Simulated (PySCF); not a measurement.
# C₃H₇BFP: core binding energies at several levels of theory, part 2 of 4

PySCF 2.14.0. Atoms count from 0. The steps go on from the part before.

### 5 Core holes by ΔSCF: PBE0, X2C

What the job is given:

```
{"job": {"kind": "xps", "xc": "PBE0"}, "charge": 0, "multiplicity": 1}
F      3.114629     0.806256     0.885906
C      2.665541    -0.492257     0.803631
C      1.263369    -0.561036     0.418672
C      0.090175    -0.643059     0.096799
B     -1.410761    -0.660231    -0.322765
P     -1.824207     1.235748    -0.503522
H      3.290767    -1.027281     0.066838
H      2.816323    -0.973782     1.786300
H     -1.651213    -1.110855    -1.432479
H     -2.200948    -1.038174     0.528787
H     -1.643161     2.034082     0.650273
H     -1.064339     1.965876    -1.447516
H     -3.141836     1.595846    -0.878491
```

With the program's defaults for keys left out, this is: delta-SCF UKS PBE0, pcX-2 on the ionised atom, pcseg-1 elsewhere, spin-free X2C.

Standard output:

```text
ground state, core basis on atom 0 (F), 154 functions
  cycle   1  E = -584.88122021  |g| = 5.96e-01
  cycle   2  E = -584.81024707  |g| = 8.65e-01
  cycle   3  E = -584.95615104  |g| = 1.80e-01
  cycle   4  E = -584.96367673  |g| = 6.19e-02
  cycle   5  E = -584.96449314  |g| = 1.94e-02
  cycle   6  E = -584.96458565  |g| = 3.11e-03
  cycle   7  E = -584.96458829  |g| = 8.16e-04
  cycle   8  E = -584.96458898  |g| = 1.66e-04
  E(ground) = -584.96427445 Eh
hole in F 1s of atom 0
  cycle   1  E = -558.65764930  |g| = 2.59e+00
  cycle   2  E = -558.34546223  |g| = 2.21e+00
  cycle   3  E = -559.34271338  |g| = 6.58e-01
  cycle   4  E = -559.41299066  |g| = 5.22e-01
  cycle   5  E = -559.55680800  |g| = 1.25e-01
  cycle   6  E = -559.56418057  |g| = 3.65e-02
  cycle   7  E = -559.56480301  |g| = 4.66e-03
  cycle   8  E = -559.56481634  |g| = 1.69e-03
  cycle   9  E = -559.56481918  |g| = 3.60e-04
  E(ion) = -559.56466062 Eh   <S^2> = 0.7564   hole on atom = 1.000   binding energy = 691.159 eV
ground state, core basis on atom 1 (C), 154 functions
  cycle   1  E = -584.91619335  |g| = 8.45e-02
  cycle   2  E = -584.91535536  |g| = 9.42e-02
  cycle   3  E = -584.91672873  |g| = 2.25e-02
  cycle   4  E = -584.91675347  |g| = 1.83e-02
  cycle   5  E = -584.91683588  |g| = 5.72e-04
  cycle   6  E = -584.91683657  |g| = 1.19e-04
  E(ground) = -584.91668449 Eh
hole in C 1s of atom 1
  cycle   1  E = -573.60864964  |g| = 1.51e+00
  cycle   2  E = -570.76632198  |g| = 2.43e+00
  cycle   3  E = -573.67682244  |g| = 9.44e-01
  cycle   4  E = -574.07392663  |g| = 4.27e-01
  cycle   5  E = -574.14063458  |g| = 1.49e-01
  cycle   6  E = -574.14867910  |g| = 9.81e-02
  cycle   7  E = -574.15252128  |g| = 1.36e-02
  cycle   8  E = -574.15260200  |g| = 4.32e-03
  cycle   9  E = -574.15261749  |g| = 1.21e-03
  cycle  10  E = -574.15262015  |g| = 7.50e-04
  cycle  11  E = -574.15262101  |g| = 3.26e-04
  E(ion) = -574.15251280 Eh   <S^2> = 0.7644   hole on atom = 1.000   binding energy = 292.908 eV
ground state, core basis on atom 2 (C), 154 functions
  cycle   1  E = -584.91770353  |g| = 6.14e-02
  cycle   2  E = -584.91765232  |g| = 2.66e-02
  cycle   3  E = -584.91762541  |g| = 2.81e-02
  cycle   4  E = -584.91778617  |g| = 8.82e-03
  cycle   5  E = -584.91780642  |g| = 6.92e-04
  cycle   6  E = -584.91780544  |g| = 1.45e-04
  E(ground) = -584.91751353 Eh
hole in C 1s of atom 2
  cycle   1  E = -573.71528725  |g| = 1.52e+00
  cycle   2  E = -572.79015623  |g| = 1.93e+00
  cycle   3  E = -574.17090053  |g| = 5.00e-01
  cycle   4  E = -574.25039848  |g| = 2.87e-01
  cycle   5  E = -574.28823999  |g| = 6.88e-02
  cycle   6  E = -574.29117242  |g| = 1.64e-02
  cycle   7  E = -574.29136238  |g| = 6.35e-03
  cycle   8  E = -574.29143629  |g| = 4.40e-03
  cycle   9  E = -574.29148113  |g| = 2.34e-03
  cycle  10  E = -574.29149808  |g| = 6.80e-04
  cycle  11  E = -574.29149851  |g| = 1.52e-04
  E(ion) = -574.29122667 Eh   <S^2> = 0.7921   hole on atom = 1.000   binding energy = 289.156 eV
ground state, core basis on atom 3 (C), 154 functions
  cycle   1  E = -584.91668324  |g| = 6.31e-02
  cycle   2  E = -584.91598587  |g| = 5.91e-02
  cycle   3  E = -584.91637703  |g| = 4.37e-02
  cycle   4  E = -584.91685591  |g| = 1.98e-03
  cycle   5  E = -584.91685733  |g| = 3.69e-04
  E(ground) = -584.91648552 Eh
hole in C 1s of atom 3
  cycle   1  E = -573.71747059  |g| = 1.52e+00
  cycle   2  E = -572.86104510  |g| = 1.90e+00
  cycle   3  E = -574.09976725  |g| = 6.47e-01
  cycle   4  E = -574.24463066  |g| = 2.95e-01
  cycle   5  E = -574.28822381  |g| = 6.29e-02
  cycle   6  E = -574.29015055  |g| = 2.03e-02
  cycle   7  E = -574.29038293  |g| = 7.80e-03
  cycle   8  E = -574.29050690  |g| = 4.87e-03
  cycle   9  E = -574.29060141  |g| = 2.62e-03
  cycle  10  E = -574.29063114  |g| = 6.45e-04
  cycle  11  E = -574.29063101  |g| = 2.16e-04
  E(ion) = -574.29030511 Eh   <S^2> = 0.8063   hole on atom = 1.000   binding energy = 289.153 eV
ground state, core basis on atom 4 (B), 154 functions
  cycle   1  E = -584.90601959  |g| = 4.60e-02
  cycle   2  E = -584.90600396  |g| = 1.61e-02
  cycle   3  E = -584.90596113  |g| = 2.10e-02
  cycle   4  E = -584.90606434  |g| = 5.57e-03
  cycle   5  E = -584.90607221  |g| = 3.71e-04
  E(ground) = -584.90569367 Eh
hole in B 1s of atom 4
  cycle   1  E = -577.34220690  |g| = 1.18e+00
  cycle   2  E = -576.94380046  |g| = 1.32e+00
  cycle   3  E = -577.66948573  |g| = 4.48e-01
  cycle   4  E = -577.72485509  |g| = 3.11e-01
  cycle   5  E = -577.77303725  |g| = 3.24e-02
  cycle   6  E = -577.77352686  |g| = 1.07e-02
  cycle   7  E = -577.77359355  |g| = 2.37e-03
  cycle   8  E = -577.77359860  |g| = 1.30e-03
  cycle   9  E = -577.77360071  |g| = 7.26e-04
  cycle  10  E = -577.77360167  |g| = 3.26e-04
  E(ion) = -577.77326064 Eh   <S^2> = 0.7641   hole on atom = 1.000   binding energy = 194.083 eV
ground state, core basis on atom 5 (P), 165 functions
  cycle   1  E = -585.00824872  |g| = 2.42e-01
  cycle   2  E = -585.00832794  |g| = 2.60e-02
  cycle   3  E = -585.00834399  |g| = 1.59e-02
  cycle   4  E = -585.00837703  |g| = 4.87e-03
  cycle   5  E = -585.00838188  |g| = 1.58e-03
  cycle   6  E = -585.00838370  |g| = 2.00e-04
  E(ground) = -585.00812959 Eh
hole in P 1s of atom 5
  cycle   1  E = -504.87686270  |g| = 4.76e+00
  cycle   2  E = -502.71187089  |g| = 2.78e+00
  cycle   3  E = -491.07957691  |g| = 3.41e+00
  cycle   4  E = -505.92226120  |g| = 4.07e-01
  cycle   5  E = -505.88850488  |g| = 5.05e-01
  cycle   6  E = -506.00049615  |g| = 1.52e-01
  cycle   7  E = -506.01197014  |g| = 2.68e-02
  cycle   8  E = -506.01226005  |g| = 9.71e-03
  cycle   9  E = -506.01229231  |g| = 1.92e-03
  cycle  10  E = -506.01229442  |g| = 5.82e-04
  cycle  11  E = -506.01229489  |g| = 2.09e-04
  E(ion) = -506.01200757 Eh   <S^2> = 0.7518   hole on atom = 1.000   binding energy = 2149.594 eV
hole in P 2p of atom 5
  cycle   1  E = -579.55141308  |g| = 1.37e+00
  cycle   2  E = -578.20815795  |g| = 1.79e+00
  cycle   3  E = -579.70459760  |g| = 5.69e-01
  cycle   4  E = -579.90427511  |g| = 2.14e-01
  cycle   5  E = -579.90531587  |g| = 2.05e-01
  cycle   6  E = -579.92651105  |g| = 4.06e-02
  cycle   7  E = -579.92739856  |g| = 8.97e-03
  cycle   8  E = -579.92743528  |g| = 2.94e-03
  cycle   9  E = -579.92743893  |g| = 8.47e-04
  cycle  10  E = -579.92743953  |g| = 2.56e-04
  E(ion) = -579.92713567 Eh   <S^2> = 0.7526   hole on atom = 1.002   binding energy = 138.261 eV
  2p3/2 = 138.025 eV   2p1/2 = 138.907 eV
```

It took 62 s on 1 thread of Arm Neoverse V1, shared host; peak memory 0.62 GiB.

Binding energies by hole, beside the orbital energy of the ground state; the difference holds orbital relaxation and, for a density functional, its self-interaction error:

```
     hole  stands for                      environment  ΔSCF (eV; 2p as the shell's mean)  −ε (eV)   ⟨S²⟩
F1s on F0          F0        fluorine on an sp3 carbon                             691.16    674.1  0.756
C1s on C1          C1  propargylic sp3 CH2 bonded to F                             292.91    280.7  0.764
C1s on C2          C2                    alkyne carbon                             289.16    277.8  0.792
C1s on C3          C3                    alkyne carbon                             289.15    277.8  0.806
B1s on B4          B4        boron bonded to C, P, 2 H                             194.08    183.7  0.764
P1s on P5          P5      phosphorus bonded to B, 3 H                            2149.59   2108.3  0.752
P2p on P5          P5      phosphorus bonded to B, 3 H                             138.32    130.8  0.753
```

With the spin-orbit splitting: P5 2p3/2 138.02, 2p1/2 138.91 eV. The table gives each 2p level as the mean over the whole 2p shell (two parts 2p3/2, one part 2p1/2), which differs a little from the single hole in the log.

### 6 Core holes by ΔSCF: PBE, X2C

The job, as its differences from that of step 5:

```diff
@@ -1,2 +1,2 @@
-{"job": {"kind": "xps", "xc": "PBE0"}, "charge": 0, "multiplicity": 1}
+{"job": {"kind": "xps", "xc": "PBE"}, "charge": 0, "multiplicity": 1}
 F      3.114629     0.806256     0.885906
```

Method: delta-SCF UKS PBE, pcX-2 on the ionised atom, pcseg-1 elsewhere, spin-free X2C.

Standard output:

```text
ground state, core basis on atom 0 (F), 154 functions
  cycle   1  E = -584.80821468  |g| = 6.62e-01
  cycle   2  E = -584.53340376  |g| = 1.25e+00
  cycle   3  E = -584.88675019  |g| = 3.60e-01
  cycle   4  E = -584.91913590  |g| = 9.64e-02
  cycle   5  E = -584.92099586  |g| = 3.86e-02
  cycle   6  E = -584.92133323  |g| = 8.64e-03
  cycle   7  E = -584.92135275  |g| = 2.35e-03
  cycle   8  E = -584.92135544  |g| = 4.08e-04
  E(ground) = -584.92092877 Eh
hole in F 1s of atom 0
  cycle   1  E = -558.62119248  |g| = 2.61e+00
  cycle   2  E = -556.79956904  |g| = 2.76e+00
  cycle   3  E = -558.52531133  |g| = 1.27e+00
  cycle   4  E = -559.11681019  |g| = 8.77e-01
  cycle   5  E = -559.47036247  |g| = 3.53e-01
  cycle   6  E = -559.52937511  |g| = 8.39e-02
  cycle   7  E = -559.53256645  |g| = 1.48e-02
  cycle   8  E = -559.53263753  |g| = 9.11e-03
  cycle   9  E = -559.53268793  |g| = 1.78e-03
  cycle  10  E = -559.53269075  |g| = 5.62e-04
  cycle  11  E = -559.53269042  |g| = 1.29e-04
  E(ion) = -559.53249344 Eh   <S^2> = 0.7553   hole on atom = 1.000   binding energy = 690.855 eV
ground state, core basis on atom 1 (C), 154 functions
  cycle   1  E = -584.87302302  |g| = 9.14e-02
  cycle   2  E = -584.87101151  |g| = 1.20e-01
  cycle   3  E = -584.87302221  |g| = 5.03e-02
  cycle   4  E = -584.87304840  |g| = 4.67e-02
  cycle   5  E = -584.87360014  |g| = 2.39e-03
  cycle   6  E = -584.87360282  |g| = 2.96e-04
  E(ground) = -584.87340591 Eh
hole in C 1s of atom 1
  cycle   1  E = -573.58256211  |g| = 1.52e+00
  cycle   2  E = -569.54335053  |g| = 2.95e+00
  cycle   3  E = -573.33631784  |g| = 1.19e+00
  cycle   4  E = -573.91698076  |g| = 6.75e-01
  cycle   5  E = -574.09985278  |g| = 2.52e-01
  cycle   6  E = -574.11863975  |g| = 1.69e-01
  cycle   7  E = -574.13007594  |g| = 2.65e-02
  cycle   8  E = -574.13047598  |g| = 7.77e-03
  cycle   9  E = -574.13050482  |g| = 2.22e-03
  cycle  10  E = -574.13050782  |g| = 8.53e-04
  cycle  11  E = -574.13050905  |g| = 2.32e-04
  E(ion) = -574.13037290 Eh   <S^2> = 0.7617   hole on atom = 1.000   binding energy = 292.333 eV
ground state, core basis on atom 2 (C), 154 functions
  cycle   1  E = -584.87413709  |g| = 7.76e-02
  cycle   2  E = -584.87361451  |g| = 5.71e-02
  cycle   3  E = -584.87321656  |g| = 6.73e-02
  cycle   4  E = -584.87409093  |g| = 2.98e-02
  cycle   5  E = -584.87430762  |g| = 1.96e-03
  cycle   6  E = -584.87430694  |g| = 5.05e-04
  cycle   7  E = -584.87430711  |g| = 7.44e-05
  E(ground) = -584.87394965 Eh
hole in C 1s of atom 2
  cycle   1  E = -573.68607792  |g| = 1.53e+00
  cycle   2  E = -571.33450748  |g| = 2.57e+00
  cycle   3  E = -574.10464251  |g| = 5.08e-01
  cycle   4  E = -574.18784861  |g| = 3.81e-01
  cycle   5  E = -574.25495415  |g| = 1.51e-01
  cycle   6  E = -574.26303154  |g| = 4.15e-02
  cycle   7  E = -574.26380184  |g| = 2.21e-02
  cycle   8  E = -574.26402557  |g| = 7.63e-03
  cycle   9  E = -574.26405765  |g| = 1.34e-03
  cycle  10  E = -574.26406036  |g| = 7.40e-04
  cycle  11  E = -574.26406007  |g| = 2.62e-04
  E(ion) = -574.26373112 Eh   <S^2> = 0.7761   hole on atom = 1.000   binding energy = 288.719 eV
ground state, core basis on atom 3 (C), 154 functions
  cycle   1  E = -584.87323231  |g| = 7.85e-02
  cycle   2  E = -584.87055989  |g| = 1.07e-01
  cycle   3  E = -584.87187191  |g| = 7.91e-02
  cycle   4  E = -584.87348091  |g| = 7.42e-03
  cycle   5  E = -584.87349510  |g| = 9.26e-04
  cycle   6  E = -584.87349384  |g| = 3.78e-04
  E(ground) = -584.87303397 Eh
hole in C 1s of atom 3
  cycle   1  E = -573.68839930  |g| = 1.53e+00
  cycle   2  E = -571.72606424  |g| = 2.44e+00
  cycle   3  E = -574.01155713  |g| = 7.38e-01
  cycle   4  E = -574.14651416  |g| = 4.90e-01
  cycle   5  E = -574.23255124  |g| = 2.39e-01
  cycle   6  E = -574.26184686  |g| = 6.90e-02
  cycle   7  E = -574.26366078  |g| = 2.11e-02
  cycle   8  E = -574.26383688  |g| = 5.92e-03
  cycle   9  E = -574.26386109  |g| = 1.59e-03
  cycle  10  E = -574.26386711  |g| = 1.02e-03
  cycle  11  E = -574.26386784  |g| = 2.38e-04
  E(ion) = -574.26347258 Eh   <S^2> = 0.7819   hole on atom = 1.000   binding energy = 288.701 eV
ground state, core basis on atom 4 (B), 154 functions
  cycle   1  E = -584.86291679  |g| = 5.64e-02
  cycle   2  E = -584.86283049  |g| = 2.23e-02
  cycle   3  E = -584.86242898  |g| = 4.55e-02
  cycle   4  E = -584.86292617  |g| = 1.16e-02
  cycle   5  E = -584.86296520  |g| = 7.27e-04
  cycle   6  E = -584.86296409  |g| = 2.33e-04
  E(ground) = -584.86250101 Eh
hole in B 1s of atom 4
  cycle   1  E = -577.30770627  |g| = 1.19e+00
  cycle   2  E = -573.74718562  |g| = 2.45e+00
  cycle   3  E = -577.22524296  |g| = 9.93e-01
  cycle   4  E = -577.63266729  |g| = 4.78e-01
  cycle   5  E = -577.68360544  |g| = 3.51e-01
  cycle   6  E = -577.73694002  |g| = 1.10e-01
  cycle   7  E = -577.74220098  |g| = 3.04e-02
  cycle   8  E = -577.74269785  |g| = 5.18e-03
  cycle   9  E = -577.74271403  |g| = 1.42e-03
  cycle  10  E = -577.74271486  |g| = 5.69e-04
  cycle  11  E = -577.74271488  |g| = 1.59e-04
  E(ion) = -577.74230374 Eh   <S^2> = 0.7620   hole on atom = 1.000   binding energy = 193.750 eV
ground state, core basis on atom 5 (P), 165 functions
  cycle   1  E = -584.96608229  |g| = 3.10e-01
  cycle   2  E = -584.96614069  |g| = 4.33e-02
  cycle   3  E = -584.96609719  |g| = 3.40e-02
  cycle   4  E = -584.96628785  |g| = 8.54e-03
  cycle   5  E = -584.96630369  |g| = 5.07e-03
  cycle   6  E = -584.96631102  |g| = 7.02e-04
  cycle   7  E = -584.96631073  |g| = 2.45e-04
  E(ground) = -584.96598518 Eh
hole in P 1s of atom 5
  cycle   1  E = -504.87480571  |g| = 4.79e+00
  cycle   2  E = -492.63011066  |g| = 4.38e+00
  cycle   3  E = -462.94620586  |g| = 5.38e+00
  cycle   4  E = -504.82432751  |g| = 1.58e+00
  cycle   5  E = -504.78354315  |g| = 1.55e+00
  cycle   6  E = -505.80049628  |g| = 6.73e-01
  cycle   7  E = -505.98509085  |g| = 2.52e-01
  cycle   8  E = -506.01467217  |g| = 9.85e-02
  cycle   9  E = -506.02008189  |g| = 2.88e-02
  cycle  10  E = -506.02067546  |g| = 6.44e-03
  cycle  11  E = -506.02069735  |g| = 1.72e-03
  cycle  12  E = -506.02069859  |g| = 5.99e-04
  cycle  13  E = -506.02069807  |g| = 1.40e-04
  E(ion) = -506.02033772 Eh   <S^2> = 0.7514   hole on atom = 1.000   binding energy = 2148.220 eV
hole in P 2p of atom 5
  cycle   1  E = -579.52286470  |g| = 1.38e+00
  cycle   2  E = -568.22440192  |g| = 3.76e+00
  cycle   3  E = -579.18680425  |g| = 1.21e+00
  cycle   4  E = -579.74302659  |g| = 5.66e-01
  cycle   5  E = -579.71906126  |g| = 5.77e-01
  cycle   6  E = -579.89058009  |g| = 1.41e-01
  cycle   7  E = -579.90165136  |g| = 5.55e-02
  cycle   8  E = -579.90329300  |g| = 1.17e-02
  cycle   9  E = -579.90336718  |g| = 5.01e-03
  cycle  10  E = -579.90338370  |g| = 1.04e-03
  cycle  11  E = -579.90338491  |g| = 2.68e-04
  E(ion) = -579.90300292 Eh   <S^2> = 0.7516   hole on atom = 1.002   binding energy = 137.771 eV
  2p3/2 = 137.540 eV   2p1/2 = 138.431 eV
```

It took 31 s on 1 thread of Arm Neoverse V1, shared host; peak memory 0.54 GiB.

Binding energies by hole, beside the orbital energy of the ground state; the difference holds orbital relaxation and, for a density functional, its self-interaction error:

```
     hole  stands for                      environment  ΔSCF (eV; 2p as the shell's mean)  −ε (eV)   ⟨S²⟩
F1s on F0          F0        fluorine on an sp3 carbon                             690.85    660.0  0.755
C1s on C1          C1  propargylic sp3 CH2 bonded to F                             292.33    271.4  0.762
C1s on C2          C2                    alkyne carbon                             288.72    268.5  0.776
C1s on C3          C3                    alkyne carbon                             288.70    268.5  0.782
B1s on B4          B4        boron bonded to C, P, 2 H                             193.75    176.2  0.762
P1s on P5          P5      phosphorus bonded to B, 3 H                            2148.22   2083.2  0.751
P2p on P5          P5      phosphorus bonded to B, 3 H                             137.84    124.7  0.752
```

With the spin-orbit splitting: P5 2p3/2 137.54, 2p1/2 138.43 eV. The table gives each 2p level as the mean over the whole 2p shell (two parts 2p3/2, one part 2p1/2), which differs a little from the single hole in the log.

(Part 2 of 4 ends here.)
